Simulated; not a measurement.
**RaBr2 (fluorite): a single-point run**

Wanted: a converged single-point run for RaBr2 (fluorite), and a check of what comes out. The structure is shown as the input types it.

Computed with an electronic-structure code (Kohn-Sham DFT, with the functional, basis and potentials that each input names, unless a step's input says otherwise).

1 further run of the same task is left out (set aside as unsound or not needed).

## (1) The starting structure

Symmetry: Fm-3m, No. 225, cubic system. The conventional cell has a = 7.774 Å, b = 7.774 Å, c = 7.774 Å, α = 90.00°, β = 90.00°, γ = 90.00°. Ra (site symmetry m-3m) is surrounded by 8 Br at 3.37 Å. Br (site symmetry -43m) is surrounded by 4 Ra at 3.37 Å.

Coordinates:

```
CELL_PARAMETERS angstrom
0.00000 3.88718 3.88718
3.88718 0.00000 3.88718
3.88718 3.88718 0.00000
ATOMIC_POSITIONS crystal
Ra 0.00000 0.00000 0.00000
Br 0.25000 0.25000 0.25000
Br 0.75000 0.75000 0.75000
```

## (2) Input and run

Input file input.yaml:

```yaml
crystal:
  lattice:
    - [0.0, 3.8871817516, 3.8871817516]
    - [3.8871817516, 0.0, 3.8871817516]
    - [3.8871817516, 3.8871817516, 0.0]
  atoms:
    - { symbol: Ra, position: [0.0, 0.0, 0.0] }
    - { symbol: Br, position: [0.25, 0.25, 0.25] }
    - { symbol: Br, position: [0.75, 0.75, 0.75] }
basis:
  ecutwfc: 600
  ecutrho_ratio: 5
kpoints:
  mp_grid: { grid: [6, 6, 6] }
hamiltonian:
  xc: pbesol
  hubbard: { sites: [{ species: Br, l: p, u_eff: -5.0 }] }
scf:
  occupations: { method: gaussian, width: 0.05 }
  max_iter: 100
output:
  forces: true
  stress: true
```

Started as:

```bash
$ dft run input.yaml --threads 4 --pin off --max-ram 4096MiB --backend cpu --events-out ev --progress --plain --runs-dir out
```

The log of the run:

```text
Warning: RAYON_NUM_THREADS=4 ignored (pool sized by the plan → 4); use --threads N
Ra: projections on atomic orbitals take those of the free atom [Xe 4f14] 5d10 6s2 6p6 7s2, of charge +0.00 (hamiltonian.pseudopotentials.projection_atoms); the dataset's partial waves leave at most 7.9e-6 of an orbital's norm unspanned inside its sphere
Br: projections on atomic orbitals take those of the free atom [Ar 3d10] 4s2 4p5, of charge +0.00 (hamiltonian.pseudopotentials.projection_atoms); the dataset's partial waves leave at most 2.8e-6 of an orbital's norm unspanned inside its sphere
Engine: dft, aarch64-unknown-linux-gnu
Pseudopotentials: kind: paw
Pseudopotential: Ra, paw, valence charge 20, recommended cutoff 540 eV (normal), Ra.paw
Pseudopotential: Br, paw, valence charge 7, recommended cutoff 420 eV (normal), Br.paw
Functional definition: PBEsol
  exchange = pbesol_x
  correlation = pbesol_c
Crystal: 3 atoms, lattice volume = 117.472 Å³
Basis set: ecut = 600 eV, 3839 PW (Γ), exchange–correlation on 100×100×100 points (8 copies of the dense FFT grid, shifted against one another)
Bands: 21, of which v1, the nominal top of the filled ones, is band 17 counted from 1 (16 counted from 0)
Symmetry: 48 space group operations
Space group: Fm-3m (ITA 225), of the structure as read, at distance tolerance 4.9e-5 Å
k-points: 16 of 216
Non-local potential: Ra, projectors of the file, l = 0: 3, l = 1: 3, l = 2: 3, l = 3: 3
Non-local potential: Br, projectors of the file, l = 0: 2, l = 1: 2, l = 2: 2
PAW form: soft (Blöchl's): semilocal exchange-correlation on the pseudo side does not see the compensation charge
PAW frozen core: Ra, regenerated for the run's functional, and the local potential with it (the file was generated under x = pbe(κ = 0.804, μ = 0.2195149727645171), c = pbe(β = 0.06672455060314922))
PAW frozen core: Br, regenerated for the run's functional, and the local potential with it (the file was generated under x = pbe(κ = 0.804, μ = 0.2195149727645171), c = pbe(β = 0.06672455060314922))
PAW one-centre angular grid: Ra, 590 points (default); XC on 64 Gauss nodes
PAW one-centre angular grid: Br, 110 points (default); XC on 64 Gauss nodes
Initial density: superposition of atomic densities (chi_scale 0.1, normalization cell, long waves kept (reshape's long-wave potential 0.00 eV rms))
Initial wavefunctions: pseudopotential atomic-orbital guess
Functional: x = pbesol(κ = 0.804, μ = 0.12345679012345678), c = pbesol(β = 0.046)
SCF iter   1: F=—  HF=-20669.563817 eV  |F-HF|=—  |Δ(HF+E_count)|=         —  Δρ=5.10e-2  dr2=8.00e0  ethr=3.10e-3  ⟨swp⟩=10.3  Hψ=2320  notcnv=0
preconditioner: auto → none  [insulator: Δε(μ)=1.604 eV  Ē_g=10.272 eV  σ=0.050 eV  W_gap=1.00  n_scr=14 (ndim 8)  ℏωp=16.1 eV  f_vac=0.052  D(μ)=0.00/eV (n_scr^D=0)  ε∞_Penn≈3.4]
SCF iter   2: F=—  HF=-20666.611939 eV  |F-HF|=—  |Δ(HF+E_count)|=    2.95e0  Δρ=1.94e-2  dr2=6.81e-1  ethr=3.10e-3  ⟨swp⟩=5.1  Hψ=1059  notcnv=0
SCF iter   3: F=—  HF=-20666.260850 eV  |F-HF|=—  |Δ(HF+E_count)|=   3.51e-1  Δρ=4.87e-3  dr2=2.30e-2  ethr=2.00e-3  ⟨swp⟩=3.0  Hψ=602  notcnv=0
SCF iter   4: F=—  HF=-20666.200734 eV  |F-HF|=—  |Δ(HF+E_count)|=   6.01e-2  Δρ=1.04e-3  dr2=1.95e-3  ethr=6.78e-5  ⟨swp⟩=3.2  Hψ=657  notcnv=0
SCF iter   5: F=—  HF=-20666.198718 eV  |F-HF|=—  |Δ(HF+E_count)|=   2.02e-3  Δρ=2.20e-4  dr2=2.63e-5  ethr=5.72e-6  ⟨swp⟩=2.1  Hψ=602  notcnv=0
SCF iter   6: F=—  HF=-20666.198790 eV  |F-HF|=—  |Δ(HF+E_count)|=   7.18e-5  Δρ=3.13e-5  dr2=1.29e-6  ethr=7.73e-8  ⟨swp⟩=2.0  Hψ=483  notcnv=0
SCF iter   7: F=-20666.198790 eV  HF=-20666.198790 eV  |F-HF|=5.50e-8  |Δ(HF+E_count)|=   1.74e-7  Δρ=3.82e-6  dr2=2.68e-8  ethr=2.94e-10  ⟨swp⟩=6.0  Hψ=1477  notcnv=0
SCF 1 converged in 7 iterations: F = -20666.198790 eV  dr2 = 2.68e-8
SCF converged after 7 iterations
Free energy (F): -20666.198790 eV
Harris-Foulkes:  -20666.198790 eV  (|F-HF|=5.50e-8)
Internal energy: -20666.198790 eV  (E = F + TS)
E sigma→0 (E₀):  -20666.198790 eV
Fermi energy:    6.855639 eV
--- Per-component energies (eV) ---
  E_band       = -628.706502
  E_kinetic    = 589.673874
  E_local      = -3919.983156  (includes V_loc(G=0)·N_el)
  E_nonlocal   = 628.988895
  E_hartree    = 1448.117939
  E_xc         = -1116.670002
  E_vxc        = -403.115936  (∫ρ·V_xc dr)
  E_hubbard    = -1.503409  (on-site DFT+U / exact-exchange correction)
  E_vhub       = 25.405755  (the Hubbard potential's part of the band-sum identity)
  E_paw        = -15665.904617  (= ΣΔE_a)
  E_vpaw       = -445.910723  (= ΣTr[D̂ρ^β])
  E_aug_tail   = 0.000229  (compensation charges beyond the density's cutoff)
  E_ewald      = -2629.321298
  E_core_change = 0.402755  (= ΣΔE_core)
  E_smearing   = -0.000000  (= −TS)
  E_closure    = -0.000000  (closes the sum)
  Σ components = -20666.198790   (vs F -20666.198790, Δ=0.00e0)
--- Forces (eV/Å), atoms counted from 1 ---
  atom   1  Ra    -0.00000000     0.00000000    -0.00000000
  atom   2  Br    -0.00000000     0.00000000     0.00000000
  atom   3  Br    -0.00000000    -0.00000000     0.00000000
  max |Σ_I F_I| component: 2.78e-17 eV/Å
--- Stress (GPa, compression-positive) ---
       -0.003107      -0.000000      -0.000000
        0.000000      -0.003107       0.000000
       -0.000000       0.000000      -0.003107
  P = ⅓ Tr σ = -0.0031 GPa (-0.031 kbar)
Occupation matrices written to <dir>
```

Run time: 1.4 s. Hardware: 4 threads of Arm Neoverse V2, shared host; peak memory 0.71 GiB.

## (3) Can this be trusted?

The program finished normally. Convergence says nothing about whether the input makes sense.

The suspect setting: hamiltonian.hubbard.sites is [{species: Br, l: p, u_eff: -5.0}]. A U of this value distorts the shell's occupations and the levels near the Fermi energy.

To check: delete hamiltonian.hubbard.sites.

## (4) Second run, to compare

Other changes include scf.max_iter, output requests.

input.yaml: that of step 2 with these lines changed.

```diff
@@ -16,6 +16,4 @@
   xc: pbesol
-  hubbard: { sites: [{ species: Br, l: p, u_eff: -5.0 }] }
 scf:
   occupations: { method: gaussian, width: 0.05 }
-  max_iter: 100
 output:
@@ -23 +21,2 @@
   stress: true
+  eigenvalues: true
```

Started as:

```bash
$ dft run input.yaml --threads 4 --pin off --max-ram 4096MiB --backend cpu --events-out ev --progress --plain --runs-dir out
```

The main lines of its log:

```text
[...]
Basis set: ecut = 600 eV, 3839 PW (Γ), exchange–correlation on 100×100×100 points (8 copies of the dense FFT grid, shifted against one another)
[...]
k-points: 16 of 216
[...]
SCF iter   1: F=—  HF=-20667.111065 eV  |F-HF|=—  |Δ(HF+E_count)|=         —  Δρ=4.16e-2  dr2=5.06e0  ethr=3.10e-3  ⟨swp⟩=9.7  Hψ=2270  notcnv=0
preconditioner: auto → none  [insulator: Δε(μ)=3.220 eV  Ē_g=11.054 eV  σ=0.050 eV  W_gap=1.00  n_scr=14 (ndim 8)  ℏωp=16.1 eV  f_vac=0.052  D(μ)=0.00/eV (n_scr^D=0)  ε∞_Penn≈3.1]
SCF iter   2: F=—  HF=-20664.980334 eV  |F-HF|=—  |Δ(HF+E_count)|=    2.13e0  Δρ=1.27e-2  dr2=2.38e-1  ethr=3.10e-3  ⟨swp⟩=5.3  Hψ=1046  notcnv=0  defer=1
[...]
SCF iter   6: F=—  HF=-20664.919891 eV  |F-HF|=—  |Δ(HF+E_count)|=   1.10e-4  Δρ=1.18e-5  dr2=2.24e-7  ethr=8.96e-8  ⟨swp⟩=2.0  Hψ=532  notcnv=0
SCF iter   7: F=-20664.919892 eV  HF=-20664.919892 eV  |F-HF|=8.62e-10  |Δ(HF+E_count)|=   3.16e-7  Δρ=1.83e-6  dr2=5.80e-9  ethr=2.94e-10  ⟨swp⟩=10.4  Hψ=2372  notcnv=0
[...]
SCF converged after 7 iterations
Free energy (F): -20664.919892 eV
[...]
E sigma→0 (E₀):  -20664.919892 eV
Fermi energy:    5.982348 eV
[...]
  P = ⅓ Tr σ = 0.0089 GPa (0.089 kbar)
[...]
```

Wall time 1.1 s (4 threads of Arm Neoverse V2, shared host); peak memory 0.67 GiB.

```
       run     ending                                          energy change  pressure (GPa)  gap (eV)  force (eV/Å)  cycles   time
 first try  converged  -426.3 meV/atom (U changed: no physical gain or loss)             0.0      2.29          0.00       7  1.4 s
second try  converged                                                      0             0.0      4.28          0.00       7  1.1 s
```

## (5) Results

| quantity | value |
| --- | --- |
| first try | converged, 7 SCF cycles |
| fault in the input | unphysical U |
| second try | converged, 7 SCF cycles |
| energy (zero set by the potentials) | -20664.9199 eV |
| pressure | 0.01 GPa |
| gap on the mesh | 4.28 eV |
| largest force | 0.000 eV/Å |

In words: Both runs converge, but their results differ; on mending, the gap on the mesh goes from 2.29 to 4.28 eV. Only the second answers the question as it was meant. The gap of the reference lacks spin-orbit coupling, though the cell holds Ra.
